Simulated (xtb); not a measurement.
**CH8SiSn (SMILES [SiH3][CH2][SnH3]): a chain of runs**

Aim: an optimisation with harmonic vibrations (singlet CH8SiSn, GFN2-xTB), then an optimisation with harmonic vibrations (singlet CH7SiSn−, GFN2-xTB), then an optimisation with harmonic vibrations (singlet CH7SiSn−, GFN2-xTB), then an optimisation with harmonic vibrations (singlet CH7SiSn−, GFN2-xTB) of CH8SiSn and its partners. 

The results are computed with xtb 6.7.1 later snapshot.

## Step 1: The system as given

CH8SiSn: 11 atoms, total charge 0, spin state singlet. As SMILES, `[SiH3][CH2][SnH3]`. Geometry: a GFN2-xTB relaxation, a rough one for these elements and not checked as a minimum. The run starts from this shape.

Bond lengths: Si1–C2 1.899 Å, C2–Sn3 2.154 Å, Si1–H4 1.462 Å, Si1–H5 1.460 Å, Si1–H6 1.460 Å, C2–H7 1.088 Å, C2–H8 1.088 Å, Sn3–H9 1.662 Å, Sn3–H10 1.668 Å, Sn3–H11 1.660 Å. Some angles: Si1–C2–Sn3 115.1°, Si1–C2–H7 109.7°, Si1–C2–H8 109.7°, Sn3–C2–H7 107.7°, Sn3–C2–H8 107.6°, C2–Si1–H4 107.6°, C2–Si1–H5 109.3°, C2–Si1–H6 109.3°, C2–Sn3–H9 112.4°, C2–Sn3–H10 112.1°.

## Step 2: An optimisation with harmonic vibrations at GFN2-xTB (ALPB dmso) (run 1)

Input file start.xyz:

```xyz
11

Si    -1.04210000     1.27728000    -0.53201000
C     -0.59427000    -0.54393000    -0.23519000
Sn     1.34320000    -0.87638000     0.64490000
H     -2.38127000     1.31402000    -1.11769000
H     -0.07195000     1.86880000    -1.44953000
H     -1.02776000     1.99072000     0.74219000
H     -1.33621000    -1.00204000     0.41534000
H     -0.62524000    -1.08757000    -1.17664000
H      1.49645000    -0.15142000     2.13242000
H      1.65940000    -2.49888000     0.87158000
H      2.57976000    -0.29061000    -0.29538000
```

Command:

```sh
$ xtb start.xyz --gfn2 --alpb dmso --ohess > run.log
```

Log:

```text
* xtb version 6.7.1
[...]
      * Solvation model:               ALPB
        Solvent                        dmso
[...]
        Solvent mass                       7.8130E+01 g/mol
[...]
          :  # basis functions                  32          :
[...]
          :  # electrons                        20          :
[...]
          :  Hamiltonian                  GFN2-xTB          :
[...]
          :  net charge                          0          :
          :  unpaired electrons                  0          :
[...]
   *** convergence criteria satisfied after 14 iterations ***
[...]
   *** GEOMETRY OPTIMIZATION CONVERGED AFTER 4 ITERATIONS ***
[...]
   *** convergence criteria satisfied after 3 iterations ***
[...]
         ::                     SUMMARY                     ::
         :::::::::::::::::::::::::::::::::::::::::::::::::::::
         :: total energy             -10.007669371415 Eh    ::
         :: w/o Gsasa/hb/shift       -10.001584621546 Eh    ::
         :: gradient norm              0.000682458406 Eh/a0 ::
         :: HOMO-LUMO gap              5.831094720796 eV    ::
         ::.................................................::
         :: SCC energy               -10.097961408719 Eh    ::
         :: -> isotropic ES            0.013818303884 Eh    ::
         :: -> anisotropic ES          0.002966464022 Eh    ::
         :: -> anisotropic XC          0.005412096944 Eh    ::
         :: -> dispersion             -0.006604686293 Eh    ::
         :: -> Gsolv                  -0.005874232354 Eh    ::
         ::    -> Gelec                0.000210517515 Eh    ::
         ::    -> Gsasa               -0.011743637737 Eh    ::
         ::    -> Ghb                 -0.001535806181 Eh    ::
         ::    -> Gshift               0.007194694049 Eh    ::
[...]
        10        2.0000           -0.4142220             -11.2716 (HOMO)
        11                         -0.1999332              -5.4405 (LUMO)
[...]
     #   Z          covCN         q      C6AA      α(0)
     1  14          3.732     0.470    97.768    18.929
     2   6          3.604    -0.177    24.602     7.170
     3  50          3.786     0.023   334.384    33.345
     4   1          0.917    -0.128     6.655     4.035
     5   1          0.918    -0.118     6.227     3.903
     6   1          0.918    -0.117     6.213     3.899
     7   1          0.926     0.025     2.654     2.547
     8   1          0.926     0.025     2.654     2.548
     9   1          0.934     0.003     3.010     2.713
    10   1          0.933    -0.008     3.203     2.799
    11   1          0.934     0.002     3.020     2.717
[...]
molecular dipole:
                 x           y           z       tot (Debye)
 q only:        0.054       0.032       0.025
   full:       -0.478       0.081      -0.213       1.347
molecular quadrupole (traceless):
[...]
 projected vibrational frequencies (cm⁻¹)
eigval :       -0.00    -0.00    -0.00     0.00     0.00     0.00
eigval :       80.39   117.99   134.10   379.79   390.99   435.76
eigval :      492.84   593.10   650.07   687.48   722.41   731.33
eigval :      760.28   785.63   787.38   792.52   995.02  1094.92
eigval :     1422.99  1585.49  1765.62  1797.70  2196.58  2225.61
eigval :     2242.12  2981.97  2989.95
 reduced masses (amu)
    1:      1.86    2:     11.56    3:      7.37    4:      7.59    5:      6.82    6:      7.94
[...]
          | TOTAL ENERGY              -10.007669370639 Eh   |
          | TOTAL ENTHALPY             -9.931580079091 Eh   |
          | TOTAL FREE ENERGY          -9.971464026966 Eh   |
          | GRADIENT NORM               0.000682461820 Eh/α |
[...]
```

Standard error:

```text
normal termination of xtb
```

It also wrote vibspectrum:

```text
$vibrational spectrum
#  mode     symmetry     wave number   IR intensity    selection rules
#                         cm**(-1)      (km*mol⁻¹)        IR
     1                      -0.00         0.00000          -
     2                      -0.00         0.00000          -
     3                      -0.00         0.00000          -
     4                       0.00         0.00000          -
     5                       0.00         0.00000          -
     6                       0.00         0.00000          -
     7        a             80.39         0.45059         YES
     8        a            117.99         0.61504         YES
     9        a            134.10         0.36451         YES
    10        a            379.79        71.13236         YES
    11        a            390.99        73.43225         YES
    12        a            435.76         5.08025         YES
    13        a            492.84         9.87360         YES
    14        a            593.10        91.40632         YES
    15        a            650.07      1054.02711         YES
    16        a            687.48       318.04343         YES
    17        a            722.41       180.83731         YES
    18        a            731.33        31.84425         YES
    19        a            760.28        36.79253         YES
    20        a            785.63       232.68695         YES
    21        a            787.38       247.05637         YES
    22        a            792.52       425.06098         YES
    23        a            995.02         1.03957         YES
    24        a           1094.92        61.58054         YES
    25        a           1422.99        12.09107         YES
    26        a           1585.49       531.17215         YES
    27        a           1765.62       911.50722         YES
    28        a           1797.70       838.88693         YES
    29        a           2196.58       669.48690         YES
    30        a           2225.61       592.02952         YES
    31        a           2242.12       207.87713         YES
    32        a           2981.97        54.74196         YES
    33        a           2989.95        26.39140         YES
$end
```

Run time: 0.22 s. Hardware: 1 thread of Arm Neoverse V2, shared host.

## Step 3: CH7SiSn−: an optimisation with harmonic vibrations at GFN2-xTB (ALPB dmso) (run 2)

Input file .CHRG:

```
-1
```

Input file .UHF:

```
0
```

Input file input.xyz:

```xyz
10
start
Si    -1.04210000     1.27728000    -0.53201000
C     -0.59427000    -0.54393000    -0.23519000
Sn     1.34320000    -0.87638000     0.64490000
H     -0.07195000     1.86880000    -1.44953000
H     -1.02776000     1.99072000     0.74219000
H     -1.33621000    -1.00204000     0.41534000
H     -0.62524000    -1.08757000    -1.17664000
H      1.49645000    -0.15142000     2.13242000
H      1.65940000    -2.49888000     0.87158000
H      2.57976000    -0.29061000    -0.29538000
```

Command:

```sh
$ xtb input.xyz --alpb dmso --ohess --gfn 2 -P 1 > xtb.out 2> xtb.err
```

Log:

```text
* xtb version 6.7.1
   ID    Z sym.   atoms
    1   14 Si     1
    2    6 C      2
    3   50 Sn     3
    4    1 H      4-10

           -------------------------------------------------
          |                Calculation Setup                |
           -------------------------------------------------

          program call               : xtb input.xyz --alpb dmso --ohess --gfn 2 -P 1
          coordinate file            : input.xyz
          omp threads                :                     1

           -------------------------------------------------
          |                 G F N 2 - x T B                 |
           -------------------------------------------------

[... 55 lines left out ...]
          :  -> SCF convergence          0.1000000E-05 Eh   :
[... 13 lines left out ...]
   *** convergence criteria satisfied after 14 iterations ***
[... 67 lines left out ...]
          :   energy convergence         0.5000000E-05 Eh   :
[... 27 lines left out ...]
 * total energy  :    -9.6992360 Eh     change       -0.4772360E-10 Eh
[... 33 lines left out ...]
 * total energy  :    -9.7187326 Eh     change       -0.4988962E-02 Eh
[... 52 lines left out ...]
          |                Final Singlepoint                |
[... 19 lines left out ...]
          :  -> wf. convergence          0.1000000E-03 e    :
[... 41 lines left out ...]
         :: total energy             -10.392508113978 Eh    ::
[... 19 lines left out ...]
last geometry written to: xtblast.xyz

########################################################################
[ERROR] Program stopped due to fatal error
-7- Geometry optimization failed
-6- xtb_geoopt: Trying to recover from failed geometry optimization
-5- xtb_geoopt: Geometry optimization did not converge
-4- optimizer_ancopt: Could not relax/optimize structure
-3- optimizer_relax: SCF not converged, aborting...
-2- xtb_calculator_singlepoint: Electronic structure method terminated
-1- scf: Self consistent charge iterator did not converge
########################################################################
```

Standard error:

```text
ERROR STOP
Error termination. Backtrace:
abnormal termination of xtb
```

It took 0.26 s on 1 thread of Arm Neoverse V2, shared host.

No converged result was reached.

[end of part 1 of 2]
